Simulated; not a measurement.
# EuBrCl: a single-point run

The task is a single-point run on EuBrCl. The structure is shown as the input types it.

Method: DFT PBE, scalar-relativistic, plane waves, PAW; settings changed (as first typed).

2 further runs of the same task are left out: 1 that didn't finish, 1 set aside as unsound or not needed. Runs told in other sessions of the task aren't counted.

## 1. The starting structure

The structure is orthorhombic, space group Pnma (No. 62). Conventional cell: a = 7.876 Å, b = 4.579 Å, c = 9.130 Å, α = 90.00°, β = 90.00°, γ = 90.00°. Br (site symmetry m) has 5 Eu at 3.26 to 3.39 Å in its first shell of neighbours. Cl (site symmetry m) is surrounded by 4 Eu at 2.96 to 3.01 Å. Around Eu (site symmetry m) lie 4 Cl at 2.96 to 3.01 Å and 5 Br at 3.26 to 3.39 Å.

Coordinates:

```
Br Cl Eu
1.0
     7.87635   -4.57876    0.00000
    -7.87635   -4.57876    0.00000
     0.00000    0.00000   -9.13045
Br Cl Eu
8 8 8
Cartesian
  3.7237 -3.4341 -7.6027
  -4.1526 -3.4341 -7.6027
  -3.7237 -5.7235 -1.5278
  4.1526 -5.7235 -1.5278
  0.2144 -1.1447 -3.0375
  0.2144 -5.7235 -3.0375
  -0.2144 -8.0128 -6.0930
  -0.2144 -3.4341 -6.0930
  -1.1324 -8.0128 -0.6155
  -1.1324 -3.4341 -0.6155
  1.1324 -1.1447 -8.5149
  1.1324 -5.7235 -8.5149
  -2.8058 -5.7235 -5.1807
  5.0706 -5.7235 -5.1807
  2.8058 -3.4341 -3.9497
  -5.0706 -3.4341 -3.9497
  5.7696 -3.4341 -3.4416
  -2.1068 -3.4341 -3.4416
  -5.7696 -5.7235 -5.6889
  2.1068 -5.7235 -5.6889
  -1.8314 -5.7235 -8.0068
  -1.8314 -1.1447 -8.0068
  1.8314 -3.4341 -1.1237
  1.8314 -8.0128 -1.1237
```

## 2. The calculation

File input.yaml:

```yaml
crystal:
  lattice:
    - [7.8763522704, -4.5787612597, 0.0]
    - [-7.8763522704, -4.5787612597, 0.0]
    - [0.0, 0.0, -9.13044765]
  atoms:
    - { symbol: Br, position: [0.6113868389, 0.1386131611, 0.8326750865] }
    - { symbol: Br, position: [0.1113868389, 0.6386131611, 0.8326750865] }
    - { symbol: Br, position: [0.3886131611, 0.8613868389, 0.1673249135] }
    - { symbol: Br, position: [0.8886131611, 0.3613868389, 0.1673249135] }
    - { symbol: Br, position: [0.1386131611, 0.1113868389, 0.3326750865] }
    - { symbol: Br, position: [0.6386131611, 0.6113868389, 0.3326750865] }
    - { symbol: Br, position: [0.8613868389, 0.8886131611, 0.6673249135] }
    - { symbol: Br, position: [0.3613868389, 0.3886131611, 0.6673249135] }
    - { symbol: Cl, position: [0.8031140027, 0.9468859973, 0.0674140606] }
    - { symbol: Cl, position: [0.3031140027, 0.4468859973, 0.0674140606] }
    - { symbol: Cl, position: [0.1968859973, 0.0531140027, 0.9325859394] }
    - { symbol: Cl, position: [0.6968859973, 0.5531140027, 0.9325859394] }
    - { symbol: Cl, position: [0.4468859973, 0.8031140027, 0.5674140606] }
    - { symbol: Cl, position: [0.9468859973, 0.3031140027, 0.5674140606] }
    - { symbol: Cl, position: [0.5531140027, 0.1968859973, 0.4325859394] }
    - { symbol: Cl, position: [0.0531140027, 0.6968859973, 0.4325859394] }
    - { symbol: Eu, position: [0.7412608612, 0.0087391388, 0.376932456], spin: 7.55 }
    - { symbol: Eu, position: [0.2412608612, 0.5087391388, 0.376932456], spin: 7.55 }
    - { symbol: Eu, position: [0.2587391388, 0.9912608612, 0.623067544], spin: 7.55 }
    - { symbol: Eu, position: [0.7587391388, 0.4912608612, 0.623067544], spin: 7.55 }
    - { symbol: Eu, position: [0.5087391388, 0.7412608612, 0.876932456], spin: 7.55 }
    - { symbol: Eu, position: [0.0087391388, 0.2412608612, 0.876932456], spin: 7.55 }
    - { symbol: Eu, position: [0.4912608612, 0.2587391388, 0.123067544], spin: 7.55 }
    - { symbol: Eu, position: [0.9912608612, 0.7587391388, 0.123067544], spin: 7.55 }
basis:
  ecutwfc: 420
kpoints:
  mp_grid: { grid: [2, 2, 2] }
hamiltonian:
  xc: pbe
scf:
  occupations: { method: gaussian, width: 2.0 }
  lower_state_search: "off"
  max_iter: 60
output:
  forces: true
  eigenvalues: true
  stress: true
magnetization:
  spin_polarized: true
```

On the command line:

```bash
> dft run input.yaml --threads 8 --pin off --max-ram 14336MiB --backend cpu --events-out ev --progress --plain --runs-dir out
```

Q: Will this input give a usable result? If not, why, and what should change?

This run ends as converged, with warnings (open shared shell at semilocal close). Convergence says nothing about whether the input makes sense.

Look at the input: scf.occupations.width is 2.0. The width is far wider than usual, so occupations near the Fermi level are blurred and the entropy term grows.

The test: set scf.occupations.width to 0.02.

Timing: of two timed runs behind this (inputs of 24 atoms), the shorter took 9.8 s of wall time and the longer 19 s, on 8 threads of AMD EPYC 9R45 (Zen 5). For example: PBE single point, 9.8 s. The hosts were shared, so the times are rough. The program was a development build.
